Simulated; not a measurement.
# LiC6: one candidate of a structure search, part 3 of 4

The task: take a trial cell of LiC6 to zero force and stress.

DFT PBE, scalar-relativistic, plane waves, PAW. Earlier steps stand in the parts before.

**7. Relaxation on the finer mesh**

The end of the coarse run is made exact in the group found at a tolerance of 0.06 Å and reduced to its primitive cell.

input.yaml

```yaml
crystal:
  lattice:
    - [3.7024299771, 0.0, 0.0]
    - [0.0, 3.7024299771, 0.0]
    - [0.0, 0.0, 4.6395591437]
  atoms:
    - { symbol: Li, position: [0.5, 0.5, 0.0] }
    - { symbol: C, position: [0.5, 0.5, 0.6507893445] }
    - { symbol: C, position: [0.5, 0.5, 0.3492106555] }
    - { symbol: C, position: [0.0, 0.5, 0.1443422854] }
    - { symbol: C, position: [0.5, 0.0, 0.1443422854] }
    - { symbol: C, position: [0.0, 0.5, 0.8556577146] }
    - { symbol: C, position: [0.5, 0.0, 0.8556577146] }
basis:
  ecutwfc: 420
kpoints:
  mp_grid: { grid: [10, 10, 8] }
hamiltonian:
  xc: pbe
scf:
  occupations: { method: gaussian, width: 0.1 }
output:
  forces: true
  stress: true
  eigenvalues: true
relax:
  adjacent_minimum: "off"
  f_tol: 0.01
  max_steps: 80
  cell: { stress_tol: 0.05 }
```

On the command line:

```
> dft run input.yaml --threads 1 --pin off --max-ram 2560MiB --backend cpu --events-out ev --progress --plain --runs-dir out
```

Standard output:

```text
Warning: RAYON_NUM_THREADS=1 ignored (pool sized by the plan → 1); use --threads N
Engine: dft, aarch64-unknown-linux-gnu
Pseudopotentials: kind: paw
Pseudopotential: Li, paw, valence charge 3, recommended cutoff 420 eV (normal), Li.paw
Pseudopotential: C, paw, valence charge 4, recommended cutoff 420 eV (normal), C.paw
Functional definition: PBE
  parameter kappa = 0.804
  parameter beta = 0.06672455060314922
  exchange = pbe_x(kappa = kappa, mu = beta*pi^2/3)
  correlation = pbe_c(beta = beta)
Crystal: 7 atoms, lattice volume = 63.599 Å³
Basis set: ecut = 420 eV, 1231 PW (Γ), exchange–correlation on 50×50×64 points (8 copies of the dense FFT grid, shifted against one another)
Bands: 21, of which v1, the nominal top of the filled ones, is band 14 counted from 1 (13 counted from 0)
Symmetry: 16 space group operations
Space group: P4/mmm (ITA 123), of the structure as read, at distance tolerance 4.0e-5 Å
k-points: 105 of 800
Non-local potential: Li, projectors of the file, l = 0: 3, l = 1: 2, l = 2: 1
Non-local potential: C, projectors of the file, l = 0: 2, l = 1: 2, l = 2: 1
PAW form: soft (Blöchl's): semilocal exchange-correlation on the pseudo side does not see the compensation charge
PAW one-centre angular grid: Li, 110 points (default); XC on 64 Gauss nodes
PAW one-centre angular grid: C, 110 points (default); XC on 64 Gauss nodes
Initial density: superposition of atomic densities (neutral atoms: chi_scale 0, normalization atom), corrected by the library's trained network
Initial wavefunctions: pseudopotential atomic-orbital guess
Functional: x = pbe(κ = 0.804, μ = 0.2195149727645171), c = pbe(β = 0.06672455060314922)
SCF iter   1: F=—  HF=-1692.161912 eV  |F-HF|=—  |Δ(HF+E_count)|=         —  Δρ=2.24e-2  dr2=4.26e-1  ethr=1.77e-3  ⟨swp⟩=5.8  Hψ=11163  notcnv=0  defer=11
preconditioner: auto → LDOS  [metal: Δε(μ)=0.035 eV  Ē_g=10.676 eV  σ=0.100 eV  W_gap=0.19  n_scr=14 (ndim 8)  ℏωp=23.3 eV  f_vac=0.037  D(μ)=1.39/eV (n_scr^D=6)  β→1.0]
SCF iter   2: F=—  HF=-1692.110487 eV  |F-HF|=—  |Δ(HF+E_count)|=   5.14e-2  Δρ=7.86e-3  dr2=5.36e-2  ethr=1.58e-3  ⟨swp⟩=2.0  Hψ=3652  notcnv=0  defer=206
SCF iter   3: F=—  HF=-1692.102028 eV  |F-HF|=—  |Δ(HF+E_count)|=   8.46e-3  Δρ=1.00e-3  dr2=8.91e-4  ethr=1.98e-4  ⟨swp⟩=2.2  Hψ=2765  notcnv=0  defer=206
SCF iter   4: F=—  HF=-1692.102003 eV  |F-HF|=—  |Δ(HF+E_count)|=   2.55e-5  Δρ=1.92e-4  dr2=2.53e-5  ethr=3.30e-6  ⟨swp⟩=2.1  Hψ=2881  notcnv=0  defer=206
SCF iter   5: F=—  HF=-1692.101679 eV  |F-HF|=—  |Δ(HF+E_count)|=   3.23e-4  Δρ=3.22e-5  dr2=3.45e-7  ethr=9.36e-8  ⟨swp⟩=2.0  Hψ=3290  notcnv=0  defer=206
SCF iter   6: F=-1692.101680 eV  HF=-1692.101680 eV  |F-HF|=4.10e-9  |Δ(HF+E_count)|=   4.07e-7  Δρ=6.83e-6  dr2=2.26e-8  ethr=3.70e-10  ⟨swp⟩=9.3  Hψ=11160  notcnv=0
SCF 1 converged in 6 iterations: F = -1692.101680 eV  dr2 = 2.26e-8
relax step   1: F+E_penalty+E_count = -1692.10167958 eV  Δ(F+E_penalty+E_count) = +0.000e0 eV  max|allowed force component| = 8.722e-2 eV/Å  Δτ_max = 0.0000 Å  P = +0.104 GPa  Ω = 63.599 Å³  (6 SCF iters, dr2 threshold 1.00e-7 eV, accepted)
Crystal: 7 atoms, lattice volume = 63.659 Å³
Initial density: handed on by an earlier stage of this run
Initial wavefunctions: those handed on with the density
iter 1 solved again at ethr=1.69e-7 eV; its pass at ethr=3.10e-3 eV (dr2=4.57e-5 eV) is discarded
SCF iter   1: F=—  HF=-1692.102033 eV  |F-HF|=—  |Δ(HF+E_count)|=         —  Δρ=2.07e-4  dr2=4.31e-5  ethr=1.69e-7  ⟨swp⟩=2.2  Hψ=12662  notcnv=0
preconditioner: auto → LDOS  [metal: Δε(μ)=0.012 eV  Ē_g=10.653 eV  σ=0.100 eV  W_gap=0.07  n_scr=14 (ndim 8)  ℏωp=23.3 eV  f_vac=0.050  D(μ)=1.27/eV (n_scr^D=6)  β→1.0]
SCF iter   2: F=—  HF=-1692.101707 eV  |F-HF|=—  |Δ(HF+E_count)|=   3.26e-4  Δρ=9.56e-5  dr2=1.09e-5  ethr=1.60e-7  ⟨swp⟩=2.1  Hψ=3274  notcnv=0
SCF iter   3: F=-1692.101705 eV  HF=-1692.101705 eV  |F-HF|=8.87e-8  |Δ(HF+E_count)|=   1.99e-6  Δρ=1.20e-5  dr2=1.36e-7  ethr=1.76e-9  ⟨swp⟩=3.8  Hψ=9057  notcnv=0
SCF 2 converged in 3 iterations: F = -1692.101705 eV  dr2 = 1.36e-7
relax step   2: F+E_penalty+E_count = -1692.10170487 eV  Δ(F+E_penalty+E_count) = -2.529e-5 eV  max|allowed force component| = 6.994e-2 eV/Å  Δτ_max = 0.0005 Å  P = +0.114 GPa  Ω = 63.659 Å³  energy of the carried Pulay correction = -1.633e-4 eV  (3 SCF iters, dr2 threshold 4.75e-7 eV, accepted)
Crystal: 7 atoms, lattice volume = 63.944 Å³
iter 1 solved again at ethr=1.79e-6 eV; its pass at ethr=3.10e-3 eV (dr2=4.82e-4 eV) is discarded
SCF iter   1: F=—  HF=-1692.101744 eV  |F-HF|=—  |Δ(HF+E_count)|=         —  Δρ=6.56e-4  dr2=4.44e-4  ethr=1.79e-6  ⟨swp⟩=2.5  Hψ=12839  notcnv=0
preconditioner: auto → LDOS  [metal: Δε(μ)=0.042 eV  Ē_g=10.631 eV  σ=0.100 eV  W_gap=0.23  n_scr=14 (ndim 8)  ℏωp=23.2 eV  f_vac=0.050  D(μ)=1.32/eV (n_scr^D=6)  β→1.0]
SCF iter   2: F=—  HF=-1692.101659 eV  |F-HF|=—  |Δ(HF+E_count)|=   8.49e-5  Δρ=2.78e-4  dr2=7.69e-5  ethr=1.64e-6  ⟨swp⟩=2.0  Hψ=3157  notcnv=0
SCF iter   3: F=—  HF=-1692.101315 eV  |F-HF|=—  |Δ(HF+E_count)|=   3.44e-4  Δρ=4.19e-5  dr2=2.14e-6  ethr=2.85e-7  ⟨swp⟩=2.1  Hψ=3094  notcnv=0
SCF iter   4: F=-1692.101315 eV  HF=-1692.101315 eV  |F-HF|=2.02e-8  |Δ(HF+E_count)|=   2.14e-7  Δρ=9.83e-6  dr2=5.10e-8  ethr=1.13e-9  ⟨swp⟩=6.0  Hψ=9690  notcnv=0
SCF 3 converged in 4 iterations: F = -1692.101315 eV  dr2 = 5.10e-8
relax step   3: F+E_penalty+E_count = -1692.10131518 eV  Δ(F+E_penalty+E_count) = +3.897e-4 eV  max|allowed force component| = 3.594e-3 eV/Å  Δτ_max = 0.0022 Å  P = +0.041 GPa  Ω = 63.944 Å³  energy of the carried Pulay correction = -9.344e-4 eV  (4 SCF iters, dr2 threshold 3.06e-7 eV, accepted)
Crystal: 7 atoms, lattice volume = 64.001 Å³
iter 1 solved again at ethr=3.29e-8 eV; its pass at ethr=3.10e-3 eV (dr2=8.87e-6 eV) is discarded
SCF iter   1: F=—  HF=-1692.101500 eV  |F-HF|=—  |Δ(HF+E_count)|=         —  Δρ=9.36e-5  dr2=7.51e-6  ethr=3.29e-8  ⟨swp⟩=2.2  Hψ=12715  notcnv=0
preconditioner: auto → LDOS  [metal: Δε(μ)=0.040 eV  Ē_g=10.626 eV  σ=0.100 eV  W_gap=0.22  n_scr=14 (ndim 8)  ℏωp=23.2 eV  f_vac=0.050  D(μ)=1.32/eV (n_scr^D=6)  β→1.0]
SCF iter   2: F=—  HF=-1692.101168 eV  |F-HF|=—  |Δ(HF+E_count)|=   3.32e-4  Δρ=2.80e-5  dr2=4.03e-7  ethr=2.78e-8  ⟨swp⟩=2.0  Hψ=3626  notcnv=0
SCF iter   3: F=—  HF=-1692.101168 eV  |F-HF|=—  |Δ(HF+E_count)|=   2.48e-8  Δρ=6.55e-6  dr2=4.99e-8  ethr=8.21e-11  ⟨swp⟩=6.0  Hψ=10203  notcnv=0
SCF iter   4: F=-1692.101168 eV  HF=-1692.101168 eV  |F-HF|=1.26e-9  |Δ(HF+E_count)|=   1.08e-8  Δρ=1.55e-6  dr2=1.89e-9  ethr=8.21e-11  ⟨swp⟩=4.5  Hψ=6605  notcnv=0
SCF 4 converged in 4 iterations: F = -1692.101168 eV  dr2 = 1.89e-9
relax step   4: F+E_penalty+E_count = -1692.10116800 eV  Δ(F+E_penalty+E_count) = +1.472e-4 eV  max|allowed force component| = 5.462e-3 eV/Å  Δτ_max = 0.0003 Å  P = -0.015 GPa  Ω = 64.001 Å³  energy of the carried Pulay correction = -1.090e-3 eV  (4 SCF iters, dr2 threshold 2.22e-8 eV, accepted)
Initial wavefunctions: pseudopotential atomic-orbital guess (no wavefunctions were taken with the density)
iter 1 solved again at ethr=6.04e-8 eV; its pass at ethr=3.10e-3 eV (dr2=1.63e-5 eV) is discarded
SCF iter   1: F=—  HF=-1692.102586 eV  |F-HF|=—  |Δ(HF+E_count)|=         —  Δρ=3.50e-5  dr2=1.11e-7  ethr=6.04e-8  ⟨swp⟩=3.3  Hψ=16983  notcnv=0
SCF iter   2: F=—  HF=-1692.102261 eV  |F-HF|=—  |Δ(HF+E_count)|=   3.25e-4  Δρ=7.14e-6  dr2=2.24e-8  ethr=4.10e-10  ⟨swp⟩=2.5  Hψ=3881  notcnv=0
SCF iter   3: F=—  HF=-1692.102261 eV  |F-HF|=—  |Δ(HF+E_count)|=   5.17e-9  Δρ=1.95e-6  dr2=1.07e-9  ethr=8.28e-11  ⟨swp⟩=2.0  Hψ=3420  notcnv=0
SCF iter   4: F=—  HF=-1692.102261 eV  |F-HF|=—  |Δ(HF+E_count)|=   2.57e-9  Δρ=4.13e-7  dr2=1.25e-10  ethr=3.95e-12  ⟨swp⟩=2.0  Hψ=3624  notcnv=0
SCF iter   5: F=-1692.102261 eV  HF=-1692.102261 eV  |F-HF|=5.46e-12  |Δ(HF+E_count)|=  1.66e-11  Δρ=8.82e-8  dr2=7.76e-12  ethr=1.00e-12  ⟨swp⟩=4.9  Hψ=7425  notcnv=0
SCF 5 converged in 5 iterations: F = -1692.102261 eV  dr2 = 7.76e-12
relax step   5: F+E_penalty+E_count = -1692.10226085 eV  Δ(F+E_penalty+E_count) = -1.093e-3 eV  max|allowed force component| = 5.772e-3 eV/Å  Δτ_max = 0.0000 Å  P = +0.013 GPa  Ω = 64.001 Å³  stress off target by 6.86e-2 GPa  SCF on the basis re-selected at this cell (its energy is not comparable with the rows above)  (5 SCF iters)
basis re-selected at this cell: Δ(F+E_penalty+E_count) = -1.093e-3 eV, ΔP = +0.028 GPa vs the last step (what re-selecting the basis moved, of the pressure what is left beyond the Pulay correction that the steps carried, after the strain that the cell walked since its last selection, with what the two solves' SCF thresholds leave and, on support functions, any second-order correction that the steps lacked; it is no measure of the basis error at this ecutwfc). This SCF's stress stands 6.86e-2 GPa from its target on what of the cell is left free (relax.cell.stress_tol is 5.00e-2 GPa) and its largest allowed force component is 5.77e-3 eV/Å (relax.f_tol is 1.00e-2 eV/Å): not within both, so this SCF does not close the relaxation
Crystal: 7 atoms, lattice volume = 64.043 Å³
iter 1 solved again at ethr=7.50e-8 eV; its pass at ethr=3.10e-3 eV (dr2=2.03e-5 eV) is discarded
SCF iter   1: F=—  HF=-1692.102483 eV  |F-HF|=—  |Δ(HF+E_count)|=         —  Δρ=1.26e-4  dr2=1.87e-5  ethr=7.50e-8  ⟨swp⟩=2.8  Hψ=12813  notcnv=0
preconditioner: auto → LDOS  [metal: Δε(μ)=0.043 eV  Ē_g=10.622 eV  σ=0.100 eV  W_gap=0.24  n_scr=14 (ndim 8)  ℏωp=23.2 eV  f_vac=0.050  D(μ)=1.32/eV (n_scr^D=6)  β→1.0]
SCF iter   2: F=—  HF=-1692.102150 eV  |F-HF|=—  |Δ(HF+E_count)|=   3.33e-4  Δρ=6.39e-5  dr2=4.96e-6  ethr=6.91e-8  ⟨swp⟩=2.0  Hψ=3623  notcnv=0
SCF iter   3: F=—  HF=-1692.102147 eV  |F-HF|=—  |Δ(HF+E_count)|=   2.96e-6  Δρ=7.94e-6  dr2=5.50e-8  ethr=1.84e-8  ⟨swp⟩=2.2  Hψ=2988  notcnv=0
SCF iter   4: F=-1692.102147 eV  HF=-1692.102147 eV  |F-HF|=3.10e-10  |Δ(HF+E_count)|=   3.18e-9  Δρ=1.44e-6  dr2=1.09e-9  ethr=4.36e-11  ⟨swp⟩=4.8  Hψ=7193  notcnv=0
SCF 6 converged in 4 iterations: F = -1692.102147 eV  dr2 = 1.09e-9
relax step   6: F+E_penalty+E_count = -1692.10214735 eV  Δ(F+E_penalty+E_count) = +1.135e-4 eV  max|allowed force component| = 3.204e-3 eV/Å  Δτ_max = 0.0002 Å  P = -0.009 GPa  Ω = 64.043 Å³  energy of the carried Pulay correction = -1.213e-4 eV  (4 SCF iters, dr2 threshold 1.18e-8 eV, accepted)
iter 1 solved again at ethr=5.61e-8 eV; its pass at ethr=3.10e-3 eV (dr2=1.51e-5 eV) is discarded
SCF iter   1: F=—  HF=-1692.102618 eV  |F-HF|=—  |Δ(HF+E_count)|=         —  Δρ=7.15e-6  dr2=1.28e-8  ethr=5.61e-8  ⟨swp⟩=3.3  Hψ=17087  notcnv=0
SCF iter   2: F=—  HF=-1692.102287 eV  |F-HF|=—  |Δ(HF+E_count)|=   3.31e-4  Δρ=5.81e-6  dr2=1.22e-8  ethr=4.75e-11  ⟨swp⟩=3.1  Hψ=4840  notcnv=0
SCF iter   3: F=—  HF=-1692.102287 eV  |F-HF|=—  |Δ(HF+E_count)|=   8.35e-9  Δρ=2.82e-6  dr2=2.36e-9  ethr=4.51e-11  ⟨swp⟩=2.1  Hψ=3599  notcnv=0
SCF iter   4: F=-1692.102287 eV  HF=-1692.102287 eV  |F-HF|=1.91e-11  |Δ(HF+E_count)|=   3.27e-9  Δρ=3.37e-7  dr2=5.88e-11  ethr=1.00e-12  ⟨swp⟩=3.7  Hψ=9363  notcnv=0
SCF 7 converged in 4 iterations: F = -1692.102287 eV  dr2 = 5.88e-11
relax step   7: F+E_penalty+E_count = -1692.10228684 eV  Δ(F+E_penalty+E_count) = -1.395e-4 eV  max|allowed force component| = 3.218e-3 eV/Å  Δτ_max = 0.0000 Å  P = -0.007 GPa  Ω = 64.043 Å³  stress off target by 1.52e-2 GPa  SCF on the basis re-selected at this cell (its energy is not comparable with the rows above)  (4 SCF iters)
basis re-selected at this cell: Δ(F+E_penalty+E_count) = -1.395e-4 eV, ΔP = +0.002 GPa vs the last step (what re-selecting the basis moved, of the pressure what is left beyond the Pulay correction that the steps carried, after the strain that the cell walked since its last selection, with what the two solves' SCF thresholds leave and, on support functions, any second-order correction that the steps lacked; it is no measure of the basis error at this ecutwfc). This SCF's stress stands 1.52e-2 GPa from its target on what of the cell is left free (relax.cell.stress_tol is 5.00e-2 GPa) and its largest allowed force component is 3.22e-3 eV/Å (relax.f_tol is 1.00e-2 eV/Å): within both
SCF converged after 4 iterations
Free energy (F): -1692.102287 eV
Harris-Foulkes:  -1692.102287 eV  (|F-HF|=1.91e-11)
Internal energy: -1692.095699 eV  (E = F + TS)
E sigma→0 (E₀):  -1692.098993 eV
Entropy (-TS):   -0.006588 eV (-0.941 meV/atom)
Fermi energy:    5.694953 eV
--- Per-component energies (eV) ---
  E_band       = -111.105281
  E_kinetic    = 531.453214
  E_local      = -897.431158  (includes V_loc(G=0)·N_el)
  E_nonlocal   = 132.947739
  E_hartree    = 263.692495
  E_xc         = -289.800873
  E_vxc        = -358.704402  (∫ρ·V_xc dr)
  E_paw        = -611.969342  (= ΣΔE_a)
  E_vpaw       = -46.755829  (= ΣTr[D̂ρ^β])
  E_aug_tail   = 0.000059  (compensation charges beyond the density's cutoff)
  E_ewald      = -820.987832
  E_smearing   = -0.006588  (= −TS)
  E_closure    = 0.000000  (closes the sum)
  Σ components = -1692.102287   (vs F -1692.102287, Δ=0.00e0)
--- Forces (eV/Å), atoms counted from 1 ---
  atom   1  Li     0.00000000    -0.00000000    -0.00000000
  atom   2  C     -0.00000000     0.00000000    -0.00026973
  atom   3  C      0.00000000     0.00000000     0.00026973
  atom   4  C     -0.00000000     0.00000000    -0.00321759
  atom   5  C     -0.00000000     0.00000000    -0.00321759
  atom   6  C      0.00000000     0.00000000     0.00321759
  atom   7  C      0.00000000     0.00000000     0.00321759
  max |Σ_I F_I| component: 1.11e-16 eV/Å
--- Stress (GPa, compression-positive) ---
       -0.003449       0.000000       0.000000
        0.000000      -0.003449       0.000000
        0.000000       0.000000      -0.015184
  P = ⅓ Tr σ = -0.0074 GPa (-0.074 kbar)
--- Band table (eV; the first three rows and the last of 105) ---
  k-point 0: bands = ["-39.2573", "-10.9452", "-8.0484", "-7.1508", "-5.2062", "-1.3045", "-1.3045", "1.0220", "2.5244", "4.1283", "4.3778", "4.3778", "4.4164", "4.4164", "4.8455", "5.7243", "6.1085", "6.1085", "11.2889", "11.2889", "15.5129"]
  k-point 1: bands = ["-39.2573", "-10.8851", "-8.3051", "-7.1477", "-4.8548", "-1.2239", "-1.2239", "0.7673", "2.3723", "3.3939", "3.3939", "4.3266", "4.8787", "4.9178", "4.9178", "5.7832", "6.7316", "6.7316", "11.2411", "11.2411", "15.2054"]
  k-point 2: bands = ["-39.2573", "-10.7071", "-8.8426", "-7.1404", "-4.0401", "-0.9937", "-0.9937", "0.1006", "2.0925", "2.3723", "2.3723", "4.7210", "4.8720", "5.0546", "5.0546", "5.9962", "8.0222", "8.0222", "11.1294", "11.1294", "14.3705"]
  k-point 104: bands = ["-39.2534", "-9.0638", "-8.7689", "-8.7689", "-3.9125", "-2.2693", "-2.2693", "-0.4097", "0.1034", "2.6242", "2.6242", "5.4952", "5.9249", "5.9450", "6.6608", "6.8527", "6.8527", "11.6387", "12.0141", "12.0141", "12.9309"]
--- Relaxed structure (5 steps of the walk, 5 accepted, 2 SCFs on fresh bases) ---
  F+E_penalty+E_count = -1692.10228684 eV   max|allowed force component| = 3.218e-3 eV/Å   (the final SCF, on the basis selected at the relaxed cell)
  cell:  # Å, volume = 64.0429 Å³
    - [3.7131282627142936, -1.1164961137235109e-35, 0.0]
    - [-1.1164961137235109e-35, 3.7131282627142936, 0.0]
    - [0.0, 0.0, 4.645055517807098]
  atoms:
    - { symbol: Li, position: [0.5, 0.5, -4.172972577876935e-22] }
    - { symbol: C, position: [0.5, 0.5, 0.6501161254344314] }
    - { symbol: C, position: [0.5, 0.5, 0.3498838745655687] }
    - { symbol: C, position: [3.40352134105319e-35, 0.5, 0.14394459671194146] }
    - { symbol: C, position: [0.5, 1.056615580506065e-35, 0.14394459671194146] }
    - { symbol: C, position: [3.40352134105319e-35, 0.5, 0.8560554032880585] }
    - { symbol: C, position: [0.5, 1.056615580506065e-35, 0.8560554032880585] }
```

Run time: 48 s. Hardware: 1 thread of Arm Neoverse V2, shared host; peak memory 0.4 GiB.

Relaxation path:

| step | energy from step 1 (eV/cell) | largest force component (eV/Å) | pressure (GPa) | volume (Å³) |
| --- | --- | --- | --- | --- |
| 1 | 0.0000 | 0.0872 | 0.10 | 63.60 |
| 2 | 0.0000 | 0.0699 | 0.11 | 63.66 |
| 3 | 0.0004 | 0.0036 | 0.04 | 63.94 |
| 4 | 0.0005 | 0.0055 | -0.02 | 64.00 |
| 5 | -0.0006 | 0.0058 | 0.01 | 64.00 |
| 6 | -0.0005 | 0.0032 | -0.01 | 64.04 |
| 7 | -0.0006 | 0.0032 | -0.01 | 64.04 |

Step 1 is the start. Steps 5, 7 each repeat the geometry before them on a plane-wave basis chosen anew, so the energy can jump there without any move.

|  | before | after | change |
| --- | --- | --- | --- |
| a (Å) | 3.702 | 3.713 | +0.3 % |
| b (Å) | 3.702 | 3.713 | +0.3 % |
| c (Å) | 4.640 | 4.645 | +0.1 % |
| volume (Å³/atom) | 9.09 | 9.15 | +0.7 % |
| shortest distance (Å) | 1.339 | 1.337 | -0.2 % |
| space group (0.01 Å) | P4/mmm | P4/mmm | same |

The run keeps the 16 symmetry operations of the start, so it could not have lowered the symmetry.

[end of part 3 of 4]
